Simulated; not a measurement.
# KOs2: a trial structure relaxed, part 2 of 3

The task: take a trial cell of KOs2 to zero force and stress.

DFT PBE, scalar-relativistic, plane waves, PAW. The steps go on from the part before.

## 3. A loose first relaxation

input.yaml

```yaml
crystal:
  lattice:
    - [3.20763368, 0.0, 0.0]
    - [-1.60381684, 2.77789225, 0.0]
    - [0.0, 0.0, 12.7400928]
  atoms:
    - { symbol: K, position: [0.33333333, 0.66666667, 0.25] }
    - { symbol: K, position: [0.66666667, 0.33333333, 0.75] }
    - { symbol: Os, position: [0.33333333, 0.66666667, 0.62099999] }
    - { symbol: Os, position: [0.66666667, 0.33333333, 0.12099999] }
    - { symbol: Os, position: [0.33333333, 0.66666667, 0.87900001] }
    - { symbol: Os, position: [0.66666667, 0.33333333, 0.37900001] }
basis:
  ecutwfc: 420
kpoints:
  mp_grid: { grid: [6, 6, 2] }
hamiltonian:
  xc: pbe
scf:
  occupations: { method: gaussian, width: 0.1 }
  lower_state_search: "off"
output:
  forces: true
  stress: true
  eigenvalues: true
relax:
  adjacent_minimum: "off"
  f_tol: 0.04
  max_steps: 70
  cell: { stress_tol: 0.4 }
```

The run is started by

```sh
$ dft run input.yaml --threads 1 --pin off --max-ram 2048MiB --backend cpu --events-out ev --progress --plain --runs-dir out
```

The program printed:

```text
Warning: RAYON_NUM_THREADS=1 ignored (pool sized by the plan → 1); use --threads N
Engine: dft, aarch64-unknown-linux-gnu
Pseudopotentials: kind: paw
Pseudopotential: K, paw, valence charge 9, recommended cutoff 420 eV (normal), K.paw
Pseudopotential: Os, paw, valence charge 16, recommended cutoff 420 eV (normal), Os.paw
Functional definition: PBE
  parameter kappa = 0.804
  parameter beta = 0.06672455060314922
  exchange = pbe_x(kappa = kappa, mu = beta*pi^2/3)
  correlation = pbe_c(beta = beta)
Crystal: 6 atoms, lattice volume = 113.520 Å³
Basis set: ecut = 420 eV, 2263 PW (Γ), exchange–correlation on 48×48×180 points (8 copies of the dense FFT grid, shifted against one another)
Bands: 50, of which v1, the nominal top of the filled ones, is band 41 counted from 1 (40 counted from 0)
Symmetry: 24 space group operations
Space group: P63/mmc (ITA 194), of the structure as read, at distance tolerance 4.8e-5 Å
k-points: 14 of 72
Non-local potential: K, projectors of the file, l = 0: 3, l = 1: 2, l = 2: 2
Non-local potential: Os, projectors of the file, l = 0: 3, l = 1: 2, l = 2: 2, l = 3: 1
PAW form: soft (Blöchl's): semilocal exchange-correlation on the pseudo side does not see the compensation charge
PAW one-centre angular grid: K, 110 points (default); XC on 64 Gauss nodes
PAW one-centre angular grid: Os, 590 points (default); XC on 64 Gauss nodes
Initial density: superposition of atomic densities (neutral atoms: chi_scale 0, normalization atom), corrected by the library's trained network
Initial wavefunctions: pseudopotential atomic-orbital guess
Functional: x = pbe(κ = 0.804, μ = 0.2195149727645171), c = pbe(β = 0.06672455060314922)
SCF iter   1: F=—  HF=-48587.627349 eV  |F-HF|=—  |Δ(HF+E_count)|=         —  Δρ=1.09e-2  dr2=7.62e-2  ethr=1.77e-3  ⟨swp⟩=6.2  Hψ=2519  notcnv=0
preconditioner: auto → Kerker (q_TF=auto, 2.584 Å⁻¹)  [metal: Δε(μ)=0.025 eV  Ē_g=6.743 eV  σ=0.100 eV  W_gap=0.14  n_scr=40 (ndim 8)  ℏωp=23.6 eV  f_vac=0.000  D(μ)=15.66/eV (n_scr^D=266)]
SCF iter   2: F=—  HF=-48587.610375 eV  |F-HF|=—  |Δ(HF+E_count)|=   1.70e-2  Δρ=6.27e-3  dr2=3.38e-2  ethr=9.29e-5  ⟨swp⟩=1.1  Hψ=816  notcnv=0
SCF iter   3: F=—  HF=-48587.605220 eV  |F-HF|=—  |Δ(HF+E_count)|=   5.16e-3  Δρ=1.21e-3  dr2=1.74e-3  ethr=4.12e-5  ⟨swp⟩=2.2  Hψ=992  notcnv=0
SCF iter   4: F=—  HF=-48587.605273 eV  |F-HF|=—  |Δ(HF+E_count)|=   5.31e-5  Δρ=3.73e-4  dr2=1.83e-4  ethr=2.12e-6  ⟨swp⟩=2.4  Hψ=898  notcnv=0
SCF iter   5: F=—  HF=-48587.605304 eV  |F-HF|=—  |Δ(HF+E_count)|=   3.08e-5  Δρ=8.42e-5  dr2=8.89e-6  ethr=2.23e-7  ⟨swp⟩=2.0  Hψ=882  notcnv=0
SCF iter   6: F=—  HF=-48587.605279 eV  |F-HF|=—  |Δ(HF+E_count)|=   2.45e-5  Δρ=2.33e-5  dr2=7.04e-7  ethr=1.08e-8  ⟨swp⟩=2.1  Hψ=923  notcnv=0
SCF iter   7: F=-48587.605279 eV  HF=-48587.605280 eV  |F-HF|=1.14e-8  |Δ(HF+E_count)|=   1.24e-7  Δρ=6.35e-6  dr2=5.66e-8  ethr=1.22e-10  ⟨swp⟩=7.9  Hψ=2621  notcnv=0
SCF 1 converged in 7 iterations: F = -48587.605279 eV  dr2 = 5.66e-8
relax step   1: F+E_penalty+E_count = -48587.60527949 eV  Δ(F+E_penalty+E_count) = +0.000e0 eV  max|allowed force component| = 5.317e0 eV/Å  Δτ_max = 0.0000 Å  P = +7.656 GPa  Ω = 113.520 Å³  (7 SCF iters, dr2 threshold 1.00e-7 eV, accepted)
Crystal: 6 atoms, lattice volume = 111.666 Å³
Basis set: ecut = 420 eV, 2191 PW (Γ), exchange–correlation on 48×48×180 points (8 copies of the dense FFT grid, shifted against one another)
Initial density: handed on by an earlier stage of this run
Initial wavefunctions: those handed on with the density
iter 1 solved again at ethr=2.90e-4 eV; its pass at ethr=3.10e-3 eV (dr2=2.38e-1 eV) is discarded
SCF iter   1: F=—  HF=-48592.533591 eV  |F-HF|=—  |Δ(HF+E_count)|=         —  Δρ=2.12e-2  dr2=2.40e-1  ethr=2.90e-4  ⟨swp⟩=1.0  Hψ=3243  notcnv=0
preconditioner: auto → Kerker (q_TF=auto, 2.591 Å⁻¹)  [metal: Δε(μ)=0.044 eV  Ē_g=6.734 eV  σ=0.100 eV  W_gap=0.24  n_scr=40 (ndim 8)  ℏωp=23.8 eV  f_vac=0.000  D(μ)=10.99/eV (n_scr^D=136)]
SCF iter   2: F=—  HF=-48592.496178 eV  |F-HF|=—  |Δ(HF+E_count)|=   3.74e-2  Δρ=1.16e-2  dr2=9.57e-2  ethr=2.90e-4  ⟨swp⟩=1.0  Hψ=700  notcnv=0
SCF iter   3: F=—  HF=-48592.476839 eV  |F-HF|=—  |Δ(HF+E_count)|=   1.93e-2  Δρ=1.38e-3  dr2=4.24e-3  ethr=1.17e-4  ⟨swp⟩=2.6  Hψ=1035  notcnv=0
SCF iter   4: F=—  HF=-48592.476428 eV  |F-HF|=—  |Δ(HF+E_count)|=   4.11e-4  Δρ=3.74e-4  dr2=2.43e-4  ethr=5.18e-6  ⟨swp⟩=2.1  Hψ=907  notcnv=0
SCF iter   5: F=—  HF=-48592.476449 eV  |F-HF|=—  |Δ(HF+E_count)|=   2.10e-5  Δρ=8.49e-5  dr2=1.27e-5  ethr=2.96e-7  ⟨swp⟩=2.3  Hψ=943  notcnv=0
SCF iter   6: F=—  HF=-48592.476450 eV  |F-HF|=—  |Δ(HF+E_count)|=   1.38e-6  Δρ=2.41e-5  dr2=8.19e-7  ethr=1.55e-8  ⟨swp⟩=2.2  Hψ=984  notcnv=0
SCF iter   7: F=-48592.476450 eV  HF=-48592.476450 eV  |F-HF|=7.87e-9  |Δ(HF+E_count)|=   2.38e-7  Δρ=6.26e-6  dr2=5.20e-8  ethr=7.32e-10  ⟨swp⟩=5.0  Hψ=2143  notcnv=0
SCF 2 converged in 7 iterations: F = -48592.476450 eV  dr2 = 5.20e-8
relax step   2: F+E_penalty+E_count = -48592.47645044 eV  Δ(F+E_penalty+E_count) = -4.871e0 eV  max|allowed force component| = 6.567e0 eV/Å  Δτ_max = 0.1948 Å  P = -1.030 GPa  Ω = 111.666 Å³  energy of the carried Pulay correction = +3.540e-4 eV  (7 SCF iters, dr2 threshold 6.00e-7 eV, accepted)
Crystal: 6 atoms, lattice volume = 108.913 Å³
Basis set: ecut = 420 eV, 2107 PW (Γ), exchange–correlation on 48×48×180 points (8 copies of the dense FFT grid, shifted against one another)
iter 1 solved again at ethr=2.29e-4 eV; its pass at ethr=3.10e-3 eV (dr2=1.88e-1 eV) is discarded
SCF iter   1: F=—  HF=-48598.184899 eV  |F-HF|=—  |Δ(HF+E_count)|=         —  Δρ=1.79e-2  dr2=1.88e-1  ethr=2.29e-4  ⟨swp⟩=1.0  Hψ=3454  notcnv=0
preconditioner: auto → Kerker (q_TF=auto, 2.602 Å⁻¹)  [metal: Δε(μ)=0.056 eV  Ē_g=7.030 eV  σ=0.100 eV  W_gap=0.31  n_scr=40 (ndim 8)  ℏωp=24.1 eV  f_vac=0.000  D(μ)=11.68/eV (n_scr^D=150)]
SCF iter   2: F=—  HF=-48598.152019 eV  |F-HF|=—  |Δ(HF+E_count)|=   3.29e-2  Δρ=9.67e-3  dr2=6.82e-2  ethr=2.29e-4  ⟨swp⟩=1.0  Hψ=700  notcnv=0
SCF iter   3: F=—  HF=-48598.137687 eV  |F-HF|=—  |Δ(HF+E_count)|=   1.43e-2  Δρ=1.42e-3  dr2=5.94e-3  ethr=8.32e-5  ⟨swp⟩=2.3  Hψ=1233  notcnv=0
SCF iter   4: F=—  HF=-48598.136826 eV  |F-HF|=—  |Δ(HF+E_count)|=   8.61e-4  Δρ=3.96e-4  dr2=3.66e-4  ethr=7.24e-6  ⟨swp⟩=2.0  Hψ=801  notcnv=0
SCF iter   5: F=—  HF=-48598.136778 eV  |F-HF|=—  |Δ(HF+E_count)|=   4.81e-5  Δρ=1.12e-4  dr2=1.74e-5  ethr=4.47e-7  ⟨swp⟩=2.0  Hψ=839  notcnv=0
SCF iter   6: F=—  HF=-48598.136778 eV  |F-HF|=—  |Δ(HF+E_count)|=   3.96e-7  Δρ=2.37e-5  dr2=7.79e-7  ethr=2.12e-8  ⟨swp⟩=2.0  Hψ=996  notcnv=0
SCF iter   7: F=-48598.136778 eV  HF=-48598.136778 eV  |F-HF|=3.68e-8  |Δ(HF+E_count)|=   2.80e-7  Δρ=7.82e-6  dr2=7.49e-8  ethr=7.32e-10  ⟨swp⟩=4.8  Hψ=1982  notcnv=0
SCF 3 converged in 7 iterations: F = -48598.136778 eV  dr2 = 7.49e-8
relax step   3: F+E_penalty+E_count = -48598.13677834 eV  Δ(F+E_penalty+E_count) = -5.660e0 eV  max|allowed force component| = 6.430e0 eV/Å  Δτ_max = 0.1949 Å  P = -5.183 GPa  Ω = 108.913 Å³  energy of the carried Pulay correction = +8.904e-4 eV  (7 SCF iters, dr2 threshold 6.00e-7 eV, accepted)
[... from here on, the SCF cycles and remarks between the steps are left out ...]
relax step   4: F+E_penalty+E_count = -48602.95769236 eV  Δ(F+E_penalty+E_count) = -4.821e0 eV  max|allowed force component| = 3.355e0 eV/Å  Δτ_max = 0.1950 Å  P = -0.329 GPa  Ω = 106.144 Å³  energy of the carried Pulay correction = +1.443e-3 eV  (7 SCF iters, dr2 threshold 6.00e-7 eV, accepted)
relax step   5: F+E_penalty+E_count = -48605.10075957 eV  Δ(F+E_penalty+E_count) = -2.143e0 eV  max|allowed force component| = 1.164e0 eV/Å  Δτ_max = 0.1194 Å  P = +9.023 GPa  Ω = 105.312 Å³  energy of the carried Pulay correction = +1.612e-3 eV  (7 SCF iters, dr2 threshold 6.00e-7 eV, accepted)
relax step   6: F+E_penalty+E_count = -48606.23028375 eV  Δ(F+E_penalty+E_count) = -1.130e0 eV  max|allowed force component| = 6.661e-1 eV/Å  Δτ_max = 0.0162 Å  P = +1.213 GPa  Ω = 106.931 Å³  energy of the carried Pulay correction = +1.285e-3 eV  (6 SCF iters, dr2 threshold 6.00e-7 eV, accepted)
relax step   7: F+E_penalty+E_count = -48607.04175306 eV  Δ(F+E_penalty+E_count) = -8.115e-1 eV  max|allowed force component| = 3.796e-1 eV/Å  Δτ_max = 0.0306 Å  P = +5.863 GPa  Ω = 104.951 Å³  energy of the carried Pulay correction = +1.686e-3 eV  (7 SCF iters, dr2 threshold 6.00e-7 eV, accepted)
relax step   8: F+E_penalty+E_count = -48607.34384915 eV  Δ(F+E_penalty+E_count) = -3.021e-1 eV  max|allowed force component| = 3.519e-1 eV/Å  Δτ_max = 0.0140 Å  P = +1.063 GPa  Ω = 107.858 Å³  energy of the carried Pulay correction = +1.100e-3 eV  (6 SCF iters, dr2 threshold 6.00e-7 eV, accepted)
relax step   9: F+E_penalty+E_count = -48607.38892162 eV  Δ(F+E_penalty+E_count) = -4.507e-2 eV  max|allowed force component| = 1.207e-1 eV/Å  Δτ_max = 0.0032 Å  P = -1.323 GPa  Ω = 108.550 Å³  energy of the carried Pulay correction = +9.621e-4 eV  (6 SCF iters, dr2 threshold 6.00e-7 eV, accepted)
relax step  10: F+E_penalty+E_count = -48607.39466656 eV  Δ(F+E_penalty+E_count) = -5.745e-3 eV  max|allowed force component| = 6.545e-2 eV/Å  Δτ_max = 0.0093 Å  P = +0.305 GPa  Ω = 106.912 Å³  energy of the carried Pulay correction = +1.289e-3 eV  (6 SCF iters, dr2 threshold 6.00e-7 eV, accepted)
relax step  11: F+E_penalty+E_count = -48607.39705654 eV  Δ(F+E_penalty+E_count) = -2.390e-3 eV  max|allowed force component| = 2.977e-2 eV/Å  Δτ_max = 0.0018 Å  P = +0.126 GPa  Ω = 107.214 Å³  energy of the carried Pulay correction = +1.228e-3 eV  (6 SCF iters, dr2 threshold 6.00e-7 eV, accepted)
relax step  12: F+E_penalty+E_count = -48607.39718222 eV  Δ(F+E_penalty+E_count) = -1.257e-4 eV  max|allowed force component| = 4.905e-3 eV/Å  Δτ_max = 0.0004 Å  P = -0.029 GPa  Ω = 107.255 Å³  energy of the carried Pulay correction = +1.220e-3 eV  (6 SCF iters, dr2 threshold 4.04e-7 eV, accepted)
relax step  13: F+E_penalty+E_count = -48607.55166843 eV  Δ(F+E_penalty+E_count) = -1.545e-1 eV  max|allowed force component| = 6.488e-3 eV/Å  Δτ_max = 0.0000 Å  P = +2.099 GPa  Ω = 107.255 Å³  stress off target by 5.85e0 GPa  SCF on the basis re-selected at this cell (its energy is not comparable with the rows above)  (6 SCF iters)
relax step  14: F+E_penalty+E_count = -48607.59257870 eV  Δ(F+E_penalty+E_count) = -4.091e-2 eV  max|allowed force component| = 8.782e-2 eV/Å  Δτ_max = 0.0082 Å  P = +0.350 GPa  Ω = 108.960 Å³  energy of the carried Pulay correction = -4.303e-4 eV  (6 SCF iters, dr2 threshold 6.00e-7 eV, accepted)
relax step  15: F+E_penalty+E_count = -48607.60016626 eV  Δ(F+E_penalty+E_count) = -7.588e-3 eV  max|allowed force component| = 7.261e-3 eV/Å  Δτ_max = 0.0074 Å  P = +0.080 GPa  Ω = 109.746 Å³  energy of the carried Pulay correction = -6.196e-4 eV  (6 SCF iters, dr2 threshold 6.00e-7 eV, accepted)
Basis set: ecut = 420 eV, 2167 PW (Γ), exchange–correlation on 40×40×240 points (8 copies of the dense FFT grid, shifted against one another)
iter 1 solved again at ethr=8.87e-6 eV; its pass at ethr=3.10e-3 eV (dr2=7.27e-3 eV) is discarded
SCF iter   1: F=—  HF=-48607.600320 eV  |F-HF|=—  |Δ(HF+E_count)|=         —  Δρ=2.55e-4  dr2=1.91e-6  ethr=8.87e-6  ⟨swp⟩=2.1  Hψ=3549  notcnv=0
eigensolver tolerance schedule: the retry pair's looser diagonalisation over-reported the residual by 3799.81 of it (diagonalisation noise at an unbounded share of the residual, at the tolerance the schedule requests for it); recorded, not acted on — ethr = c·dr2/N_el stays at c = 1.0e-1
preconditioner: auto → Kerker (q_TF=auto, 2.599 Å⁻¹)  [metal: Δε(μ)=0.088 eV  Ē_g=8.372 eV  σ=0.100 eV  W_gap=0.42  n_scr=18 (ndim 8)  ℏωp=24.0 eV  f_vac=0.000  D(μ)=5.97/eV (n_scr^D=70)]
SCF iter   2: F=—  HF=-48607.600609 eV  |F-HF|=—  |Δ(HF+E_count)|=   2.89e-4  Δρ=1.29e-4  dr2=5.12e-7  ethr=2.33e-9  ⟨swp⟩=2.8  Hψ=1433  notcnv=0
SCF iter   3: F=—  HF=-48607.600699 eV  |F-HF|=—  |Δ(HF+E_count)|=   9.01e-5  Δρ=4.44e-6  dr2=1.55e-8  ethr=6.24e-10  ⟨swp⟩=2.0  Hψ=1000  notcnv=0
iter 4 did not close the SCF: its close was put off for the readings that it lacked (scf_convergence_deferred on its scf_iter line)
SCF iter   4: F=-48607.600699 eV  HF=-48607.600699 eV  |F-HF|=1.59e-9  |Δ(HF+E_count)|=   2.47e-8  Δρ=1.59e-6  dr2=3.16e-9  ethr=1.89e-11  ⟨swp⟩=2.1  Hψ=915  notcnv=0
iter 5 did not close the SCF: its close was put off for the readings that it lacked (scf_convergence_deferred on its scf_iter line)
SCF iter   5: F=-48607.600699 eV  HF=-48607.600699 eV  |F-HF|=1.09e-10  |Δ(HF+E_count)|=  1.16e-10  Δρ=4.40e-7  dr2=3.22e-10  ethr=3.85e-12  ⟨swp⟩=2.3  Hψ=960  notcnv=0
SCF iter   6: F=-48607.600699 eV  HF=-48607.600699 eV  |F-HF|=1.46e-11  |Δ(HF+E_count)|=  7.28e-12  Δρ=1.68e-7  dr2=2.32e-11  ethr=1.00e-12  ⟨swp⟩=2.1  Hψ=1874  notcnv=0
SCF 16 converged in 6 iterations: F = -48607.600699 eV  dr2 = 2.32e-11
relax step  16: F+E_penalty+E_count = -48607.60069940 eV  Δ(F+E_penalty+E_count) = -5.331e-4 eV  max|allowed force component| = 7.448e-3 eV/Å  Δτ_max = 0.0000 Å  P = +0.075 GPa  Ω = 109.746 Å³  stress off target by 1.31e-1 GPa  SCF on the basis re-selected at this cell (its energy is not comparable with the rows above)  (6 SCF iters)
basis re-selected at this cell: Δ(F+E_penalty+E_count) = -5.331e-4 eV, ΔP = -0.004 GPa vs the last step (what re-selecting the basis moved, of the pressure what is left beyond the Pulay correction that the steps carried, after the strain that the cell walked since its last selection, with what the two solves' SCF thresholds leave and, on support functions, any second-order correction that the steps lacked; it is no measure of the basis error at this ecutwfc). The dense FFT grid was sized anew with the basis: this SCF ran on 20×20×120 points, the steps before it on 20×20×108, so part of this shift can come from that change (see relax.cell in the input reference). This SCF's stress stands 1.31e-1 GPa from its target on what of the cell is left free (relax.cell.stress_tol is 4.00e-1 GPa) and its largest allowed force component is 7.45e-3 eV/Å (relax.f_tol is 4.00e-2 eV/Å): within both
SCF converged after 6 iterations
Free energy (F): -48607.600699 eV
Harris-Foulkes:  -48607.600699 eV  (|F-HF|=1.46e-11)
Internal energy: -48607.570853 eV  (E = F + TS)
E sigma→0 (E₀):  -48607.585776 eV
Entropy (-TS):   -0.029846 eV (-4.974 meV/atom)
Fermi energy:    17.020739 eV
--- Per-component energies (eV) ---
  E_band       = -829.092137
  E_kinetic    = 2756.455083
  E_local      = -8368.586359  (includes V_loc(G=0)·N_el)
  E_nonlocal   = 18.618611
  E_hartree    = 3561.515493
  E_xc         = -1334.904131
  E_vxc        = -1463.036169  (∫ρ·V_xc dr)
  E_paw        = -37610.652601  (= ΣΔE_a)
  E_vpaw       = -895.574172  (= ΣTr[D̂ρ^β])
  E_aug_tail   = -0.000245  (compensation charges beyond the density's cutoff)
  E_ewald      = -7630.016705
  E_smearing   = -0.029846  (= −TS)
  E_closure    = -0.000000  (closes the sum)
  Σ components = -48607.600699   (vs F -48607.600699, Δ=0.00e0)
--- Forces (eV/Å), atoms counted from 1 ---
  atom   1  K      0.00000000     0.00000000     0.00000000
  atom   2  K      0.00000000    -0.00000000     0.00000000
  atom   3  Os     0.00000000    -0.00000000    -0.00744805
  atom   4  Os    -0.00000000     0.00000000    -0.00744805
  atom   5  Os     0.00000000    -0.00000000     0.00744805
  atom   6  Os     0.00000000     0.00000000     0.00744805
  max |Σ_I F_I| component: 1.85e-17 eV/Å
--- Stress (GPa, compression-positive) ---
        0.047573      -0.000000       0.000000
       -0.000000       0.047573       0.000000
        0.000000       0.000000       0.131040
  P = ⅓ Tr σ = 0.0754 GPa (0.754 kbar)
--- Band table (eV; the first three rows and the last of 14) ---
  k-point 0: bands = ["-69.3243", "-69.3243", "-69.2435", "-69.2435", "-29.0324", "-29.0323", "-28.4853", "-28.4853", "-28.4853", "-28.4853", "-28.3525", "-28.3525", "-28.3525", "-28.3525", "-28.3299", "-28.3298", "-16.3303", "-16.3303", "0.5768", "0.5835", "2.1306", "2.1306", "2.1306", "2.1306", "7.9088", "8.0288", "9.8997", "9.9650", "13.5603", "14.0909", "14.2769", "14.2769", "14.2785", "14.2785", "14.4844", "14.4844", "14.4849", "14.4849", "14.5841", "14.7775", "16.0589", "16.9290", "16.9290", "16.9322", "16.9322", "17.3262", "18.5468", "18.6252", "18.6252", "18.6324"]
  k-point 1: bands = ["-69.3243", "-69.3243", "-69.2435", "-69.2435", "-29.0323", "-29.0323", "-28.4853", "-28.4853", "-28.4853", "-28.4853", "-28.3525", "-28.3525", "-28.3525", "-28.3525", "-28.3299", "-28.3299", "-16.3303", "-16.3303", "0.5801", "0.5801", "2.1306", "2.1306", "2.1306", "2.1306", "7.9671", "7.9671", "9.9342", "9.9342", "13.8103", "13.8103", "14.2777", "14.2777", "14.2777", "14.2777", "14.4847", "14.4847", "14.4847", "14.4847", "14.6280", "14.6280", "16.7133", "16.7133", "16.9306", "16.9306", "16.9306", "16.9306", "18.6288", "18.6288", "18.6288", "18.6288"]
  k-point 2: bands = ["-69.3088", "-69.3088", "-69.2376", "-69.2376", "-28.9981", "-28.9981", "-28.6692", "-28.6692", "-28.5330", "-28.5330", "-28.4812", "-28.4812", "-28.3772", "-28.3771", "-28.3135", "-28.3134", "-16.1278", "-16.1278", "0.7724", "0.7761", "1.1817", "1.1820", "1.9332", "1.9332", "8.8843", "8.9787", "10.8391", "10.8948", "12.9465", "13.1788", "13.4809", "13.6192", "14.5978", "14.7221", "14.8275", "14.8278", "14.8547", "15.0630", "15.1509", "15.1837", "15.1863", "15.7201", "16.7673", "16.8576", "16.8650", "17.0985", "18.7341", "18.7366", "19.2458", "19.6304"]
  k-point 13: bands = ["-69.2357", "-69.2357", "-69.2357", "-69.2357", "-28.9716", "-28.9716", "-28.9716", "-28.9716", "-28.9611", "-28.9611", "-28.7019", "-28.7019", "-28.4542", "-28.4542", "-28.4542", "-28.4542", "-15.3287", "-15.3287", "-0.3313", "-0.3313", "-0.3188", "-0.3188", "1.5175", "1.5175", "11.7466", "11.7466", "12.3834", "12.3834", "12.4084", "12.4084", "13.8545", "13.8545", "14.2466", "14.2466", "14.3823", "14.3823", "14.6966", "14.6966", "17.2142", "17.2142", "17.3516", "17.3516", "17.7433", "17.7433", "20.2532", "20.2532", "20.4593", "20.4593", "21.1780", "21.1780"]
--- Relaxed structure (14 steps of the walk, 14 accepted, 2 SCFs on fresh bases) ---
  F+E_penalty+E_count = -48607.60069940 eV   max|allowed force component| = 7.448e-3 eV/Å   (the final SCF, on the basis selected at the relaxed cell)
  cell:  # Å, volume = 109.7457 Å³
    - [2.7945023723756153, -8.94605667627362e-35, 0.0]
    - [-1.3972511861878076, 2.4201100454131637, 0.0]
    - [0.0, 0.0, 16.22735745614518]
  atoms:
    - { symbol: K, position: [0.3333333333333333, 0.6666666666666666, 0.24999999999999997] }
    - { symbol: K, position: [0.6666666666666665, 0.3333333333333333, 0.75] }
    - { symbol: Os, position: [0.3333333333333333, 0.6666666666666666, 0.563142658081663] }
    - { symbol: Os, position: [0.6666666666666665, 0.3333333333333333, 0.06314265808166307] }
    - { symbol: Os, position: [0.3333333333333333, 0.6666666666666666, 0.936857341918337] }
    - { symbol: Os, position: [0.6666666666666665, 0.3333333333333333, 0.43685734191833686] }
```

It took 70 s on 1 thread of Arm Neoverse V1, shared host; peak memory 0.39 GiB.

Relaxation path:

```csv
step,energy from step 1 (eV/cell),largest force component (eV/Å),pressure (GPa),volume (Å³)
1,0.0000,5.3171,7.66,113.52
2,-4.8712,6.5669,-1.03,111.67
3,-10.5315,6.4296,-5.18,108.91
4,-15.3524,3.3547,-0.33,106.14
5,-17.4955,1.1638,9.02,105.31
6,-18.6250,0.6661,1.21,106.93
7,-19.4365,0.3796,5.86,104.95
8,-19.7386,0.3519,1.06,107.86
9,-19.7836,0.1207,-1.32,108.55
10,-19.7894,0.0655,0.30,106.91
11,-19.7918,0.0298,0.13,107.21
12,-19.7919,0.0049,-0.03,107.25
13,-19.9464,0.0065,2.10,107.25
14,-19.9873,0.0878,0.35,108.96
15,-19.9949,0.0073,0.08,109.75
16,-19.9954,0.0074,0.08,109.75
```

Step 1 is the start. Steps 13, 16 each repeat the geometry before them on a plane-wave basis chosen anew, so the energy can jump there without any move.

|  | before | after | change |
| --- | --- | --- | --- |
| a (Å) | 3.208 | 2.795 | -12.9 % |
| b (Å) | 3.208 | 2.795 | -12.9 % |
| c (Å) | 12.740 | 16.227 | +27.4 % |
| volume (Å³/atom) | 18.92 | 18.29 | -3.3 % |
| shortest distance (Å) | 2.476 | 2.608 | +5.3 % |
| space group (0.01 Å) | P6_3/mmc | P6_3/mmc | same |

The run keeps the 24 symmetry operations of the start, so it could not have lowered the symmetry.

[end of part 2 of 3]
